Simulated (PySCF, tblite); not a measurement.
**C8H11B: geometry, infrared bands and NMR shifts**

What infrared bands and NMR shifts should C8H11B (`B[C@@H]1C[C@@H](C)/C1=C\C#C`) show?

Computed with tblite 0.8.0 and PySCF 2.14.0, with density-fitted response routines of our own, on a single molecule in the gas phase. Atoms count from 0, in the outputs and in this text.

### 1 The starting structure

20 atoms, charge 0, multiplicity 1; geometry from: force field or distance geometry start.

Bonds of the start (Å): B0–C1 1.59, C1–C2 1.51, C2–C3 1.49, C3–C4 1.54, C3–C5 1.51, C5–C6 1.34, C6–C7 1.45, C7–C8 1.20, C5–C1 1.52, B0–H9 1.19, B0–H10 1.18, C1–H11 1.10, C2–H12 1.11, C2–H13 1.11, C3–H14 1.12, C4–H15 1.11, C4–H16 1.12, C4–H17 1.11, C6–H18 1.08, C8–H19 1.06.

### 2 Optimising the geometry with GFN2-xTB

Job settings and geometry (Å):

```
{"job": {"kind": "relax", "xc": "GFN2-xTB", "basis": "xTB"}, "charge": 0, "multiplicity": 1}
B     -1.846600     1.873700    -0.881300
C     -1.073500     0.497700    -1.064300
C     -1.676900    -0.668600    -0.318300
C     -0.421200    -0.707500     0.478600
C      0.371200    -2.014100     0.308600
C      0.209900     0.461900    -0.243600
C      1.351700     1.155200    -0.201600
C      2.378500     0.830800     0.762900
C      3.233900     0.548700     1.562400
H     -2.316600     2.142000     0.180900
H     -1.526300     2.789800    -1.551300
H     -0.875200     0.258600    -2.122600
H     -1.849100    -1.545400    -0.972000
H     -2.569200    -0.412400     0.298600
H     -0.595800    -0.473900     1.563800
H      1.329000    -1.948500     0.868200
H      0.591800    -2.193400    -0.769900
H     -0.212200    -2.872900     0.703300
H      1.505800     1.976900    -0.877700
H      3.985600     0.312200     2.272200
```

Run with:

```console
$ OMP_NUM_THREADS=1 python probes_run.py task.json out
```

This one command runs all jobs of the session in turn.

Log:

```text
step      E/eV     max force
  0    -648.60600    3.029
  1    -648.83894    1.297
  2    -648.89390    3.244
  3    -648.98236    0.974
  4    -649.02338    0.767
  5    -649.06216    0.313
  6    -649.07039    0.244
  7    -649.08009    0.178
  8    -649.08486    0.191
  9    -649.08826    0.105
 10    -649.09030    0.093
 11    -649.09192    0.087
 12    -649.09303    0.086
 13    -649.09387    0.070
 14    -649.09474    0.078
 15    -649.09572    0.080
 16    -649.09671    0.075
 17    -649.09766    0.071
 18    -649.09860    0.082
 19    -649.09956    0.086
 20    -649.10046    0.067
 21    -649.10119    0.058
 22    -649.10175    0.058
 23    -649.10222    0.057
 24    -649.10264    0.050
 25    -649.10302    0.044
 26    -649.10338    0.045
 27    -649.10370    0.050
 28    -649.10400    0.041
 29    -649.10431    0.043
 30    -649.10465    0.051
 31    -649.10508    0.064
 32    -649.10564    0.070
 33    -649.10637    0.071
 34    -649.10721    0.077
 35    -649.10798    0.067
 36    -649.10849    0.060
 37    -649.10883    0.050
 38    -649.10911    0.036
 39    -649.10933    0.034
 40    -649.10947    0.030
 41    -649.10957    0.033
 42    -649.10969    0.032
 43    -649.10984    0.034
 44    -649.10999    0.033
 45    -649.11011    0.020
 46    -649.11019    0.020
 47    -649.11025    0.019
 48    -649.11033    0.019
 49    -649.11041    0.020
 50    -649.11048    0.021
 51    -649.11054    0.018
 52    -649.11061    0.020
 53    -649.11071    0.025
 54    -649.11081    0.027
 55    -649.11090    0.024
 56    -649.11099    0.024
 57    -649.11111    0.031
 58    -649.11127    0.039
 59    -649.11143    0.029
 60    -649.11155    0.025
 61    -649.11166    0.029
 62    -649.11182    0.044
 63    -649.11208    0.061
 64    -649.11244    0.080
 65    -649.11276    0.041
 66    -649.11295    0.024
 67    -649.11303    0.017
 68    -649.11311    0.020
 69    -649.11317    0.020
 70    -649.11322    0.016
 71    -649.11327    0.017
 72    -649.11333    0.017
 73    -649.11342    0.025
 74    -649.11352    0.027
 75    -649.11363    0.026
 76    -649.11375    0.025
 77    -649.11391    0.027
 78    -649.11411    0.034
 79    -649.11434    0.037
 80    -649.11461    0.038
 81    -649.11495    0.040
 82    -649.11539    0.058
 83    -649.11582    0.055
 84    -649.11604    0.028
 85    -649.11614    0.024
 86    -649.11623    0.023
 87    -649.11637    0.027
 88    -649.11652    0.034
 89    -649.11665    0.037
 90    -649.11678    0.026
 91    -649.11693    0.033
 92    -649.11706    0.031
 93    -649.11717    0.020
 94    -649.11723    0.020
 95    -649.11728    0.016
 96    -649.11732    0.017
 97    -649.11735    0.013
 98    -649.11738    0.009
```

Along the way: (not every step is listed)

| step | energy from step 0 (eV) | largest force (eV/Å) |
| --- | --- | --- |
| 0 | 0.0000 | 3.0286 |
| 1 | -0.2329 | 1.2972 |
| 2 | -0.2879 | 3.2443 |
| 3 | -0.3764 | 0.9736 |
| 4 | -0.4174 | 0.7674 |
| 5 | -0.4562 | 0.3130 |
| 6 | -0.4644 | 0.2442 |
| 7 | -0.4741 | 0.1783 |
| 8 | -0.4789 | 0.1907 |
| 16 | -0.4907 | 0.0748 |
| 24 | -0.4966 | 0.0500 |
| 32 | -0.4996 | 0.0696 |
| 40 | -0.5035 | 0.0302 |
| 48 | -0.5043 | 0.0190 |
| 56 | -0.5050 | 0.0235 |
| 64 | -0.5064 | 0.0801 |
| 72 | -0.5073 | 0.0173 |
| 80 | -0.5086 | 0.0385 |
| 88 | -0.5105 | 0.0342 |
| 93 | -0.5112 | 0.0204 |
| 94 | -0.5112 | 0.0199 |
| 95 | -0.5113 | 0.0163 |
| 96 | -0.5113 | 0.0168 |
| 97 | -0.5113 | 0.0129 |
| 98 | -0.5114 | 0.0085 |

Distances of close pairs at the start and the end, largest changes first:

| bond | before (Å) | after (Å) | change (Å) |
| --- | --- | --- | --- |
| C2–C3 | 1.488 | 1.544 | +0.056 |
| C6–C7 | 1.446 | 1.409 | -0.037 |
| C1–C2 | 1.510 | 1.544 | +0.033 |
| C3–H14 | 1.124 | 1.094 | -0.030 |
| B0–C1 | 1.589 | 1.560 | -0.029 |
| C4–H16 | 1.115 | 1.088 | -0.027 |
| C2–H13 | 1.115 | 1.088 | -0.027 |
| C4–H15 | 1.111 | 1.088 | -0.024 |

The end geometry stands in the next job.

### 3 Harmonic vibrations with GFN2-xTB

Job settings and geometry (Å):

```
{"job": {"kind": "ir", "xc": "GFN2-xTB", "basis": "xTB"}, "charge": 0, "multiplicity": 1}
B     -1.648381     1.948443    -0.666614
C     -1.133372     0.559662    -1.155180
C     -1.670110    -0.723878    -0.486674
C     -0.466808    -0.728582     0.480007
C      0.381481    -1.991738     0.502092
C      0.105308     0.434381    -0.283906
C      1.261409     1.094023    -0.250313
C      2.307459     0.786527     0.641850
C      3.216132     0.548192     1.391309
H     -2.293956     2.030221     0.304702
H     -1.309856     2.916053    -1.229355
H     -0.924797     0.469617    -2.221575
H     -1.677959    -1.586315    -1.150936
H     -2.646264    -0.625575    -0.016631
H     -0.739509    -0.456016     1.503925
H      1.287741    -1.825051     1.079745
H      0.667005    -2.274695    -0.509169
H     -0.176245    -2.811942     0.949872
H      1.451477     1.910150    -0.936805
H      4.004098     0.337201     2.050618
```

Log:

```text
mode    cm-1     km/mol
  1      57.5      0.84
  2      70.0      4.38
  3     104.4      0.31
  4     141.9      6.76
  5     197.3      0.59
  6     208.0      0.82
  7     276.6      0.29
  8     288.4      1.40
  9     301.5      0.90
 10     381.5      5.67
 11     403.0      2.65
 12     455.8      0.92
 13     553.2      9.12
 14     621.7     15.90
 15     631.7     17.04
 16     699.8      3.11
 17     798.7     12.74
 18     805.8     13.76
 19     817.8     84.50
 20     830.8     44.21
 21     873.5      9.76
 22     940.8     11.38
 23     951.3     10.86
 24    1025.6      7.25
 25    1049.6      3.74
 26    1071.3     13.49
 27    1092.7      6.78
 28    1095.9     62.98
 29    1116.4      0.62
 30    1137.9      0.06
 31    1170.0      2.93
 32    1190.5     69.36
 33    1222.4      4.79
 34    1240.2      0.45
 35    1270.3     11.41
 36    1275.9     12.75
 37    1313.2      1.14
 38    1403.9      2.08
 39    1478.5      0.01
 40    1492.3      2.43
 41    1500.4      2.28
 42    1703.8     35.80
 43    2248.3      2.75
 44    2639.0    121.03
 45    2673.6    128.23
 46    2931.7     29.73
 47    2964.5     41.04
 48    3005.6     44.71
 49    3016.1     45.80
 50    3026.1     49.88
 51    3030.6     42.35
 52    3036.4     32.36
 53    3041.6     20.54
 54    3395.9      3.94
```

Which atoms move in the most intense modes:

| cm⁻¹ | km/mol | atoms |
| --- | --- | --- |
| 818 | 84.5 | H10 33 %, H9 29 %, B0 23 % |
| 1096 | 63.0 | C1 39 %, C5 22 %, H11 19 % |
| 1190 | 69.4 | H10 37 %, H9 30 %, B0 16 %, H11 12 % |
| 2639 | 121.0 | H10 52 %, H9 44 % |
| 2674 | 128.2 | H9 48 %, H10 40 %, B0 11 % |
| 3006 | 44.7 | H12 68 %, H13 20 % |
| 3016 | 45.8 | H13 72 %, H12 22 % |
| 3026 | 49.9 | H17 84 % |

### 4 Shielding tensors: PBE0/pcSseg-1

Settings changed since step 3:

```diff
@@ -1,2 +1,2 @@
-{"job": {"kind": "ir", "xc": "GFN2-xTB", "basis": "xTB"}, "charge": 0, "multiplicity": 1}
+{"job": {"kind": "nmr", "xc": "PBE0", "basis": "pcSseg-1"}, "charge": 0, "multiplicity": 1}
 B     -1.648381     1.948443    -0.666614
```

Method: GIAO PBE0/pcSseg-1 NMR shielding, non-relativistic, gas phase.

Log:

```text
coarse grid: 16600 points
cycle   1  E = -335.6151068736  dE =  1.230e+00  |g| = 4.328e-01  |ddm| = 4.240e+00
cycle   2  E = -335.6250926084  dE = -9.986e-03  |g| = 4.012e-01  |ddm| = 9.815e-01
cycle   3  E = -335.6670366404  dE = -4.194e-02  |g| = 5.113e-02  |ddm| = 4.520e-01
cycle   4  E = -335.6675078633  dE = -4.712e-04  |g| = 2.653e-02  |ddm| = 8.164e-02
cycle   5  E = -335.6676449018  dE = -1.370e-04  |g| = 1.410e-02  |ddm| = 3.464e-02
cycle   6  E = -335.6676919131  dE = -4.701e-05  |g| = 3.363e-03  |ddm| = 1.222e-02
cycle   7  E = -335.6676946274  dE = -2.714e-06  |g| = 7.514e-04  |ddm| = 3.122e-03
final grid: 159968 points
cycle   8  E = -335.7233927249  dE = -5.701e-05  |g| = 7.857e-03  |ddm| = 5.899e-02
cycle   9  E = -335.7233892893  dE =  3.436e-06  |g| = 8.767e-03  |ddm| = 1.732e-02
cycle  10  E = -335.7234088232  dE = -1.953e-05  |g| = 1.747e-03  |ddm| = 9.714e-03
cycle  11  E = -335.7234096029  dE = -7.797e-07  |g| = 3.354e-04  |ddm| = 1.851e-03
cycle  12  E = -335.7234096262  dE = -2.331e-08  |g| = 1.555e-04  |ddm| = 4.029e-04
cycle  13  E = -335.7234096312  dE = -5.002e-09  |g| = 7.359e-05  |ddm| = 1.714e-04
cycle  14  E = -335.7234096326  dE = -1.338e-09  |g| = 1.161e-05  |ddm| = 6.139e-05
cycle  15  E = -335.7234096326  dE = -3.081e-11  |g| = 2.733e-06  |ddm| = 1.630e-05
converged SCF energy = -335.7234096326

GIAO shielding tensors (ppm)
atom      isotropic    diamagn.    paramagn.     s11        s22        s33       span
  0 B       30.191     193.207    -163.016    -19.144    -14.539    124.256    143.400
  1 C      137.694     251.511    -113.816    104.526    136.053    172.504     67.978
  2 C      154.628     253.257     -98.629    135.681    156.021    172.182     36.501
  3 C      145.837     246.698    -100.860    134.330    143.818    159.364     25.035
  4 C      166.406     246.581     -80.175    155.166    160.377    183.676     28.510
  5 C       20.984     262.096    -241.112    -98.054     21.649    139.356    237.410
  6 C       71.971     254.435    -182.464    -32.264     90.973    157.204    189.468
  7 C      102.199     255.030    -152.831      1.500      7.392    297.704    296.204
  8 C       92.885     259.519    -166.634     35.313     52.437    190.905    155.591
  9 H       25.121      30.137      -5.016     18.709     26.980     29.673     10.964
 10 H       25.129      29.986      -4.857     20.010     26.109     29.268      9.258
 11 H       27.696      31.225      -3.529     23.576     26.915     32.596      9.020
 12 H       29.870      31.864      -1.994     27.423     28.403     33.785      6.362
 13 H       29.279      31.071      -1.791     26.024     26.987     34.826      8.802
 14 H       28.416      31.718      -3.303     25.471     27.757     32.019      6.548
 15 H       29.392      30.605      -1.213     23.538     29.012     35.626     12.088
 16 H       30.706      30.809      -0.103     27.832     29.031     35.255      7.423
 17 H       30.533      29.247       1.285     26.520     27.908     37.169     10.649
 18 H       26.214      29.924      -3.710     22.614     26.156     29.871      7.257
 19 H       28.728      34.520      -5.791     24.952     25.333     35.900     10.948
```

Run time: 70 s. Hardware: 1 thread of Arm Neoverse N1, shared host; peak memory 0.87 GiB.

Shifts follow as δ = σ(reference) − σ, with reference shieldings (ppm) from runs at the same level and on the same kind of geometry: ¹H TMS 31.72, ¹³C TMS 186.9, ¹¹B BF3·OEt2 100.1. The references are single molecules in the gas phase. Atoms listed in one row are averaged.

| atoms | environment | σ (ppm) | δ (ppm) | δ scaled to CDCl3 |
| --- | --- | --- | --- | --- |
| C5 | fully substituted alkene carbon | 21.0 | 165.9 | 160.0 |
| C6 | alkene CH | 72.0 | 115.0 | 110.3 |
| C8 | terminal alkyne carbon | 92.9 | 94.0 | 89.9 |
| C7 | alkyne carbon | 102.2 | 84.7 | 80.8 |
| C1 | allylic sp3 CH bonded to B | 137.7 | 49.2 | 46.1 |
| C3 | allylic sp3 CH | 145.8 | 41.1 | 38.2 |
| C2 | sp3 CH2 in a ring | 154.6 | 32.3 | 29.6 |
| C4 | methyl carbon | 166.4 | 20.5 | 18.1 |
| H9, H10 | hydrogen on a boron bonded to C | 25.12 | 6.59 | – |
| H18 | hydrogen on an alkene CH | 26.21 | 5.50 | 5.29 |
| H11 | hydrogen on an allylic sp3 CH bonded to B | 27.70 | 4.02 | 3.90 |
| H14 | hydrogen on an allylic sp3 CH | 28.42 | 3.30 | 3.22 |
| H19 | hydrogen on a terminal alkyne carbon | 28.73 | 2.99 | 2.92 |
| H13 | hydrogen on an sp3 CH2 in a ring | 29.28 | 2.44 | 2.40 |
| H12 | hydrogen on an sp3 CH2 in a ring | 29.87 | 1.85 | 1.85 |
| H15, H16, H17 | hydrogen on a methyl carbon | 30.21 | 1.51 | 1.53 |
| B0 | boron bonded to C, 2 H | 30.2 | 69.9 | – |

The scaled column applies a straight-line fit of computed shieldings to shifts measured in CDCl3 (root-mean-square error 0.16 ppm for H, 1.9 ppm for C).

Charges from the same density, by scheme (e):

| atoms | Mulliken | IAO | Hirshfeld | ESP fit |
| --- | --- | --- | --- | --- |
| B0 | 0.20 | 0.04 | 0.13 | 0.19 |
| C1 | -0.35 | -0.26 | -0.10 | 0.13 |
| C2 | -0.05 | -0.26 | -0.07 | -0.43 |
| C3 | -0.30 | -0.11 | -0.02 | 0.48 |
| C4 | -0.19 | -0.42 | -0.12 | -0.61 |
| C5 | -0.23 | 0.07 | 0.04 | -0.18 |
| C6 | -0.05 | -0.20 | -0.05 | -0.21 |
| C7 | 0.29 | -0.02 | -0.04 | 0.11 |
| C8 | -0.35 | -0.24 | -0.11 | -0.48 |

Mayer bond orders: B0–C1 0.94, C1–C2 1.03, C2–C3 1.01, C3–C4 1.04, C3–C5 0.97, C5–C6 1.74, C6–C7 1.12, C7–C8 2.38, C5–C1 0.97.

Ring of atoms C1, C2, C3, C5: NICS(0) 1.4, NICS(1) -0.5, NICS(1)zz 2.9 ppm (means of both faces).

### 5 Results

| quantity | value |
| --- | --- |
| strongest single infrared mode (GFN2-xTB) | 2674 cm⁻¹, 128 km/mol |
| zero-point energy (GFN2-xTB) | 100.5 kcal/mol |
| ¹³C shifts against TMS (PBE0/pcSseg-1) | 165.9, 115.0, 94.0, 84.7, 49.2, 41.1, 32.3, 20.5 ppm |
| ¹H shifts against TMS (PBE0/pcSseg-1, means over atoms taken as alike) | 6.59, 5.50, 4.02, 3.30, 2.99, 2.44, 1.85, 1.51 ppm |
| ¹¹B shifts against BF3·OEt2 (PBE0/pcSseg-1) | 69.9 ppm |

In words: The optimisation took 98 steps and gained 0.511 eV; among the close pairs (by a distance rule), C2–C3 changed most, from 1.488 to 1.544 Å. No mode is imaginary among the 54: a minimum at this level. The strongest single mode, at 2674 cm⁻¹, moves mainly H9 and H10. Unscaled tight-binding wavenumbers are off by several per cent, some by more. Its intensities can rank the bands wrongly. At PBE0/pcSseg-1: Shielding is most anisotropic at C7 (span 296 ppm, paramagnetic term -153 ppm).
